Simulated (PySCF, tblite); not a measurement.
# C₄H₉F₃GeN₂: geometry, infrared bands and NMR shifts

Wanted: the infrared bands and NMR shifts of C₄H₉F₃GeN₂ (`CC[N]([GeH3])/N=C/C(F)(F)F`), by calculation.

Programs: tblite 0.8.0 and PySCF 2.14.0, with density-fitted response routines of our own. Each step states its level of theory. These are calculated values for one molecule in the gas phase, unless marked as measured. Atoms count from 0, in the outputs and in this text.

### Step 1. Starting geometry

19 atoms, charge 0, multiplicity 1; geometry from: force field or distance geometry start.

Bonds of the start (Å): C0–C1 1.47, C1–N2 1.45, N2–Ge3 1.88, N2–N4 1.40, N4–C5 1.30, C5–C6 1.50, C6–F7 1.39, C6–F8 1.38, C6–F9 1.39, C0–H10 1.11, C0–H11 1.11, C0–H12 1.14, C1–H13 1.12, C1–H14 1.12, Ge3–H15 1.51, Ge3–H16 1.55, Ge3–H17 1.56, C5–H18 1.09.

### Step 2. Optimising the geometry with GFN2-xTB

The job: settings as JSON, then the geometry in Å.

```
{"job": {"kind": "relax", "xc": "GFN2-xTB", "basis": "xTB"}, "charge": 0, "multiplicity": 1}
C     -2.531900    -0.968500     0.083200
C     -1.492600    -0.483700     1.009400
N     -0.392400     0.241800     0.405700
Ge    -0.649700     1.834000    -0.564000
N      0.896500    -0.284300     0.555000
C      1.806200    -0.086000    -0.354000
C      3.189100    -0.636400    -0.210800
F      3.818200     0.198800     0.712600
F      3.920200    -0.568800    -1.375400
F      3.164700    -1.927900     0.293800
H     -2.086200    -1.717400    -0.606600
H     -3.081900    -0.172000    -0.462400
H     -3.283200    -1.560200     0.708200
H     -1.943800     0.133800     1.824700
H     -1.077600    -1.367100     1.560200
H     -1.407300     1.645100    -1.856200
H     -1.257300     2.865700     0.419200
H      0.776600     2.365900    -0.899200
H      1.622700     0.496400    -1.251000
```

Command:

```
$ OMP_NUM_THREADS=1 python probes_run.py task.json out
```

This one command runs all jobs of the session in turn.

Standard output:

```text
step      E/eV     max force
  0    -954.32149    2.689
  1    -954.69919    1.225
  2    -954.83348    0.954
  3    -954.90646    0.722
  4    -954.94755    0.453
  5    -954.97567    0.425
  6    -955.00438    0.486
  7    -955.02385    0.367
  8    -955.03946    0.297
  9    -955.05247    0.259
 10    -955.06453    0.324
 11    -955.07552    0.304
 12    -955.08628    0.275
 13    -955.09681    0.254
 14    -955.10738    0.325
 15    -955.11872    0.320
 16    -955.13070    0.257
 17    -955.14222    0.265
 18    -955.15220    0.234
 19    -955.16011    0.203
 20    -955.16608    0.159
 21    -955.17060    0.164
 22    -955.17406    0.153
 23    -955.17691    0.149
 24    -955.17964    0.123
 25    -955.18252    0.148
 26    -955.18573    0.183
 27    -955.18949    0.196
 28    -955.19413    0.173
 29    -955.19958    0.176
 30    -955.20485    0.172
 31    -955.20914    0.143
 32    -955.21274    0.167
 33    -955.21605    0.163
 34    -955.21925    0.126
 35    -955.22210    0.108
 36    -955.22442    0.110
 37    -955.22652    0.103
 38    -955.22890    0.106
 39    -955.23181    0.162
 40    -955.23492    0.196
 41    -955.23753    0.156
 42    -955.23924    0.107
 43    -955.24043    0.104
 44    -955.24160    0.134
 45    -955.24291    0.123
 46    -955.24431    0.079
 47    -955.24496    0.071
 48    -955.24561    0.075
 49    -955.24626    0.099
 50    -955.24710    0.091
 51    -955.24799    0.079
 52    -955.24882    0.069
 53    -955.24968    0.071
 54    -955.25077    0.096
 55    -955.25209    0.098
 56    -955.25337    0.113
 57    -955.25437    0.094
 58    -955.25524    0.071
 59    -955.25623    0.068
 60    -955.25737    0.081
 61    -955.25842    0.069
 62    -955.25927    0.068
 63    -955.26018    0.070
 64    -955.26125    0.068
 65    -955.26246    0.073
 66    -955.26336    0.063
 67    -955.26424    0.068
 68    -955.26522    0.075
 69    -955.26650    0.079
 70    -955.26784    0.087
 71    -955.26891    0.077
 72    -955.26950    0.055
 73    -955.26983    0.050
 74    -955.27016    0.041
 75    -955.27053    0.034
 76    -955.27076    0.032
 77    -955.27104    0.032
 78    -955.27126    0.038
 79    -955.27152    0.041
 80    -955.27185    0.039
 81    -955.27228    0.043
 82    -955.27271    0.048
 83    -955.27306    0.039
 84    -955.27336    0.041
 85    -955.27367    0.041
 86    -955.27404    0.049
 87    -955.27443    0.049
 88    -955.27487    0.056
 89    -955.27537    0.059
 90    -955.27590    0.053
 91    -955.27634    0.057
 92    -955.27663    0.039
 93    -955.27682    0.033
 94    -955.27698    0.026
 95    -955.27715    0.038
 96    -955.27735    0.045
 97    -955.27755    0.035
 98    -955.27772    0.028
 99    -955.27786    0.028
100    -955.27800    0.029
101    -955.27820    0.037
102    -955.27842    0.032
103    -955.27859    0.022
104    -955.27870    0.022
105    -955.27878    0.021
106    -955.27889    0.021
107    -955.27900    0.021
108    -955.27910    0.027
109    -955.27921    0.031
110    -955.27935    0.032
111    -955.27954    0.031
112    -955.27975    0.032
113    -955.27989    0.030
114    -955.27997    0.024
115    -955.28003    0.018
116    -955.28009    0.014
117    -955.28013    0.014
118    -955.28016    0.012
119    -955.28019    0.011
120    -955.28023    0.011
121    -955.28027    0.017
122    -955.28031    0.017
123    -955.28036    0.017
124    -955.28041    0.016
125    -955.28045    0.015
126    -955.28049    0.012
127    -955.28052    0.013
128    -955.28056    0.014
129    -955.28061    0.013
130    -955.28066    0.014
131    -955.28070    0.014
132    -955.28074    0.014
133    -955.28077    0.016
134    -955.28080    0.012
135    -955.28083    0.011
136    -955.28086    0.014
137    -955.28090    0.016
138    -955.28096    0.022
139    -955.28105    0.026
140    -955.28116    0.024
141    -955.28125    0.017
142    -955.28132    0.017
143    -955.28137    0.015
144    -955.28141    0.012
145    -955.28144    0.012
146    -955.28147    0.011
147    -955.28150    0.009
```

The steps of the relaxation: (not every step is listed)

```
step  energy from step 0 (eV)  largest force (eV/Å)
   0                   0.0000                2.6893
   1                  -0.3777                1.2248
   2                  -0.5120                0.9543
   3                  -0.5850                0.7224
   4                  -0.6261                0.4531
   5                  -0.6542                0.4246
   6                  -0.6829                0.4858
   7                  -0.7024                0.3672
   8                  -0.7180                0.2969
  21                  -0.8491                0.1636
  34                  -0.8978                0.1264
  47                  -0.9235                0.0708
  60                  -0.9359                0.0814
  73                  -0.9483                0.0497
  86                  -0.9525                0.0491
  99                  -0.9564                0.0282
 112                  -0.9583                0.0318
 125                  -0.9590                0.0149
 138                  -0.9595                0.0221
 142                  -0.9598                0.0172
 143                  -0.9599                0.0147
 144                  -0.9599                0.0122
 145                  -0.9599                0.0116
 146                  -0.9600                0.0112
 147                  -0.9600                0.0092
```

Close pairs (by a distance rule), those that changed most:

```
   bond  before (Å)  after (Å)  change (Å)
  N2–N4       1.400      1.309      -0.091
Ge3–H17       1.559      1.497      -0.062
Ge3–H16       1.549      1.490      -0.059
 C0–H12       1.142      1.086      -0.056
  C6–F9       1.387      1.334      -0.052
  C0–C1       1.474      1.523      +0.049
  C6–F7       1.395      1.353      -0.042
  N4–C5       1.301      1.271      -0.031
```

The next job starts from the end point, and lists it.

### Step 3. Infrared spectrum with GFN2-xTB

The job: settings as JSON, then the geometry in Å.

```
{"job": {"kind": "ir", "xc": "GFN2-xTB", "basis": "xTB"}, "charge": 0, "multiplicity": 1}
C     -2.308354    -1.098962     0.172125
C     -1.413783    -0.303516     1.114211
N     -0.342753     0.363186     0.388996
Ge    -0.688818     1.947277    -0.535628
N      0.759529    -0.340930     0.335885
C      1.768336     0.016996    -0.348802
C      2.996867    -0.821310    -0.311193
F      4.003574    -0.225870     0.368673
F      3.488640    -1.042361    -1.548428
F      2.815184    -2.017804     0.250965
H     -1.726691    -1.865622    -0.333252
H     -2.741873    -0.436436    -0.577896
H     -3.111155    -1.575295     0.728025
H     -2.000404     0.455794     1.639242
H     -0.952125    -0.968037     1.847102
H     -0.650586     1.704808    -2.014366
H     -2.057990     2.320408    -0.079932
H      0.320104     2.979012    -0.138592
H      1.832495     0.917911    -0.964597
```

Standard output:

```text
mode    cm-1     km/mol
  1      15.1      0.02
  2      48.8      0.66
  3      80.6      0.11
  4      83.8      0.71
  5     113.1      4.03
  6     155.9      1.39
  7     171.1      0.24
  8     208.3      0.48
  9     278.0      3.66
 10     297.7      3.05
 11     335.9      7.45
 12     375.2      5.99
 13     404.4      4.40
 14     440.3     14.63
 15     475.3     25.55
 16     518.7      0.38
 17     531.2    104.59
 18     556.4     39.41
 19     587.7      5.02
 20     637.7     95.80
 21     744.3    304.41
 22     776.2      7.73
 23     819.2     30.36
 24     829.7    110.09
 25     833.0     79.01
 26     860.9     59.21
 27     966.3     22.87
 28    1003.6    342.33
 29    1040.4    263.88
 30    1081.2     46.75
 31    1088.8     28.38
 32    1139.0     78.80
 33    1188.3    277.55
 34    1222.5     67.21
 35    1269.0     59.29
 36    1318.9      4.12
 37    1338.5     40.08
 38    1398.6      7.19
 39    1447.3      2.18
 40    1479.3      4.54
 41    1488.9      3.60
 42    1674.5    240.37
 43    1969.4     84.63
 44    2041.0    419.69
 45    2095.9    356.53
 46    2898.6     78.57
 47    2941.0     31.26
 48    2982.0      3.31
 49    2997.8     56.56
 50    3047.5     15.03
 51    3048.8     28.71
```

The strongest bands and the atoms that carry them (share of the mass-weighted mode):

```
cm⁻¹  km/mol                                   atoms
 744   304.4            H16 44 %, H17 28 %, H15 25 %
 830   110.1  H16 39 %, H15 29 %, H18 11 %, H17 10 %
1004   342.3                        C6 74 %, F7 15 %
1040   263.9                                 C6 48 %
1188   277.6                       C6 54 %, H18 22 %
1674   240.4                        C5 49 %, N4 48 %
2041   419.7                      H17 57 %, H15 40 %
2096   356.5                      H16 83 %, H17 11 %
```

### Step 4. NMR shieldings: PBE0/pcSseg-1

The job, as its differences from that of step 3:

```diff
@@ -1,2 +1,2 @@
-{"job": {"kind": "ir", "xc": "GFN2-xTB", "basis": "xTB"}, "charge": 0, "multiplicity": 1}
+{"job": {"kind": "nmr", "xc": "PBE0", "basis": "pcSseg-1"}, "charge": 0, "multiplicity": 1}
 C     -2.308354    -1.098962     0.172125
```

With the program's defaults for keys left out, this is: GIAO PBE0/pcSseg-1 NMR shielding, non-relativistic, gas phase.

Standard output:

```text
coarse grid: 76528 points
cycle   1  E = -2642.5375922273  dE =  8.366e-01  |g| = 1.219e+00  |ddm| = 4.025e+00
cycle   2  E = -2642.4048942781  dE =  1.327e-01  |g| = 1.530e+00  |ddm| = 1.331e+00
cycle   3  E = -2642.7068313134  dE = -3.019e-01  |g| = 1.891e-01  |ddm| = 8.231e-01
cycle   4  E = -2642.7107014273  dE = -3.870e-03  |g| = 1.079e-01  |ddm| = 1.829e-01
cycle   5  E = -2642.7129154024  dE = -2.214e-03  |g| = 3.433e-02  |ddm| = 1.011e-01
cycle   6  E = -2642.7131466318  dE = -2.312e-04  |g| = 3.890e-03  |ddm| = 2.665e-02
cycle   7  E = -2642.7131486693  dE = -2.038e-06  |g| = 8.007e-04  |ddm| = 3.437e-03
final grid: 163016 points
cycle   8  E = -2642.7131260524  dE = -5.362e-08  |g| = 8.849e-04  |ddm| = 2.322e-03
cycle   9  E = -2642.7131259063  dE =  1.460e-07  |g| = 1.268e-03  |ddm| = 1.390e-03
cycle  10  E = -2642.7131261981  dE = -2.917e-07  |g| = 1.217e-04  |ddm| = 7.990e-04
cycle  11  E = -2642.7131262009  dE = -2.851e-09  |g| = 2.998e-05  |ddm| = 1.105e-04
cycle  12  E = -2642.7131262011  dE = -1.714e-10  |g| = 8.418e-06  |ddm| = 2.726e-05
converged SCF energy = -2642.7131262011

GIAO shielding tensors (ppm)
atom      isotropic    diamagn.    paramagn.     s11        s22        s33       span
  0 C      167.811     248.699     -80.888    152.285    165.281    185.868     33.584
  1 C      127.408     244.666    -117.258     98.630    112.559    171.036     72.406
  2 N      121.349     333.326    -211.977     50.091    137.400    176.555    126.464
  3 Ge    1515.347    2758.172   -1242.824   1423.317   1477.983   1644.743    221.425
  4 N     -152.439     327.067    -479.506   -486.162   -156.811    185.655    671.817
  5 C       68.975     260.881    -191.907     -9.205    100.201    115.927    125.132
  6 C       55.519     241.651    -186.133     50.396     57.403     58.756      8.360
  7 F      240.353     469.459    -229.107    151.991    229.294    339.772    187.782
  8 F      248.205     470.223    -222.019    162.235    239.165    343.214    180.979
  9 F      266.199     473.779    -207.581    184.847    273.964    339.785    154.938
 10 H       30.264      31.210      -0.946     26.209     29.359     35.223      9.013
 11 H       30.720      31.050      -0.330     26.192     31.298     34.670      8.478
 12 H       30.716      28.313       2.403     26.582     27.019     38.548     11.967
 13 H       28.313      31.394      -3.082     23.957     28.023     32.958      9.002
 14 H       27.886      30.999      -3.112     23.819     27.235     32.605      8.785
 15 H       27.046      30.329      -3.283     20.849     22.083     38.207     17.358
 16 H       27.439      30.274      -2.835     20.512     24.068     37.737     17.225
 17 H       27.036      29.857      -2.820     20.549     22.179     38.381     17.832
 18 H       25.373      33.700      -8.326     22.647     23.776     29.697      7.050
```

It took 56 s on 1 thread of Arm Neoverse V2, shared host; peak memory 1.1 GiB.

The references, computed at this level on geometries of the same kind, shield at (ppm): ¹H TMS 31.72, ¹³C TMS 186.9, ¹⁹F CFCl3 170.9, ¹⁵N NH3 267.7, ⁷³Ge GeMe4 1331. Their shielding less the atom's gives the shift. The references are single molecules in the gas phase, so shifts against H2O, NH3, PH3, H3PO4 or CFCl3 are not on the usual liquid scales and can be off by tens of ppm. Atoms listed in one row are averaged.

```
        atoms                          environment  σ (ppm)  δ (ppm)
           C6                           CF3 carbon     55.5    131.4
           C5                           C=N carbon     69.0    118.0
           C1                  sp3 CH2 bonded to N    127.4     59.5
           C0                        methyl carbon    167.8     19.1
          H18             hydrogen on a C=N carbon    25.37     6.34
H15, H16, H17  hydrogen on a germanium bonded to N    27.17     4.54
     H13, H14   hydrogen on an sp3 CH2 bonded to N    28.10     3.62
H10, H11, H12          hydrogen on a methyl carbon    30.57     1.15
           N4                       imine nitrogen   -152.4    420.2
           N2          nitrogen bonded to C, Ge, N    121.3    146.4
          Ge3           germanium bonded to N, 3 H     1515     -184
   F7, F8, F9              fluorine of a CF3 group    251.6    -80.6
```

Charges from the same density, by scheme (e):

```
     atoms  Mulliken    IAO  Hirshfeld  ESP fit
        C0     -0.28  -0.43      -0.12    -0.26
        C1      0.00  -0.14      -0.03     0.17
        N2     -0.67  -0.28      -0.08    -0.08
       Ge3      0.41   0.56       0.36     0.28
        N4     -0.14  -0.11      -0.07    -0.29
        C5     -0.13  -0.16      -0.06    -0.08
        C6      0.86   0.80       0.25     0.67
F7, F8, F9     -0.27  -0.29      -0.11    -0.23
```

Mayer bond orders: C0–C1 1.05, C1–N2 0.90, N2–Ge3 0.67, N2–N4 1.18, N4–C5 1.71, C5–C6 1.01, C6–F7 0.99, C6–F8 0.98, C6–F9 1.03.

The fields below are evaluated on a grid from the run's orbitals.

Frontier orbitals at PBE0/pcSseg-1, with the share of their density that lies nearest to each atom:

```
orbital  energy (eV)                    lies on
   HOMO        -6.78   N2 42 %; C5 28 %; N4 6 %
   LUMO        -0.52  N4 37 %; C5 25 %; N2 10 %
```

ELF in a plane through or near 6 of the atoms.

Ten even steps from '0' (0.00) to '9' (1.00):
```
0000000000000000000000000000
0000000000000000000000000000
0000000000000000000000000000
0000000000000000000000000000
0000001110000000000121000000
0000036775200000001799500000
0000037778204200025999900000
0000003773058700275899700000
0000013244178711498532000000
0000014197284777444210000000
0000011272875578500000000000
0000000049940288400000000000
0000000089950212158830000000
0000000069701255679994000000
0000000000005623289993000000
0000000000027863258960000000
0000000000014641001100000000
0000000000000100000000000000
0000000000000000000000000000
0000000000000000000000000000
```
The map spans 13.0 Å across and 11.0 Å up, centred on the molecule. Atoms in the plane (x, y in Å): Ge3 (0.8, -2.0), C5 (-1.8, -0.2), C6 (-3.1, 0.6), F9 (-2.9, 1.9), H12 (3.1, 1.8), H18 (-1.9, -1.2).

log10 of the density (e/Å³) in the same plane.

Ten even steps from '0' (-4.0) to '9' (2.6):
```
0000000000000000000000000000
0000000000000000000000000000
0000000000000000000000000000
0000001111000000011110000000
0000023433200011222222100000
0000245665322222334443310000
0001246775433333455554320000
0002345665445444566654320000
0013456765566655566544310000
0023456666666666555543210000
0013455566866666544432100000
0002333456654566543322100000
0000122345544466654432100000
0000001234444579755532100000
0000000122334567655532100000
0000000001234455444322100000
0000000000123333332211000000
0000000000012222211100000000
0000000000001111100000000000
0000000000000000000000000000
```
The map spans 13.0 Å across and 11.0 Å up, centred on the molecule. Atoms in the plane (x, y in Å): Ge3 (0.8, -2.0), C5 (-1.8, -0.2), C6 (-3.1, 0.6), F9 (-2.9, 1.9), H12 (3.1, 1.8), H18 (-1.9, -1.2).

On the surface of density 0.002 e/bohr³ the electrostatic potential runs from -1.17 V near N4 to 1.39 V near H16.

### Step 5. Results

| quantity | value |
| --- | --- |
| strongest single infrared mode (GFN2-xTB) | 2041 cm⁻¹, 420 km/mol |
| zero-point energy (GFN2-xTB) | 79.1 kcal/mol |
| ¹³C shifts against TMS (PBE0/pcSseg-1) | 131.4, 118.0, 59.5, 19.1 ppm |
| ¹H shifts against TMS (PBE0/pcSseg-1, means over atoms taken as alike) | 6.34, 4.54, 3.62, 1.15 ppm |
| ¹⁵N shifts against NH3 (PBE0/pcSseg-1) | 420.2, 146.4 ppm |
| ⁷³Ge shifts against GeMe4 (PBE0/pcSseg-1) | -184 ppm |
| ¹⁹F shifts against CFCl3 (PBE0/pcSseg-1, means over atoms taken as alike) | -80.6 ppm |
| surface potential, least and greatest | -1.17 V and 1.39 V |

In words: Relaxing lowered the energy by 0.960 eV in 147 steps; the close pair that moved most is N2–N4, from 1.400 to 1.309 Å. No mode is imaginary among the 51: a minimum at this level. The strongest single mode, at 2041 cm⁻¹, moves mainly H17 and H15. GFN2-xTB is a fitted tight-binding method: band positions and strengths are rough. Its intensities can rank the bands wrongly. At PBE0/pcSseg-1: Shielding is most anisotropic at N4 (span 672 ppm, paramagnetic term -480 ppm). By nearest atom (PBE0/pcSseg-1), the HOMO sits on N2 42 %; C5 28 % and the LUMO on N4 37 %; C5 25 %. Spin-orbit coupling is left out, which matters for shieldings and couplings at and beside the heavy atoms.
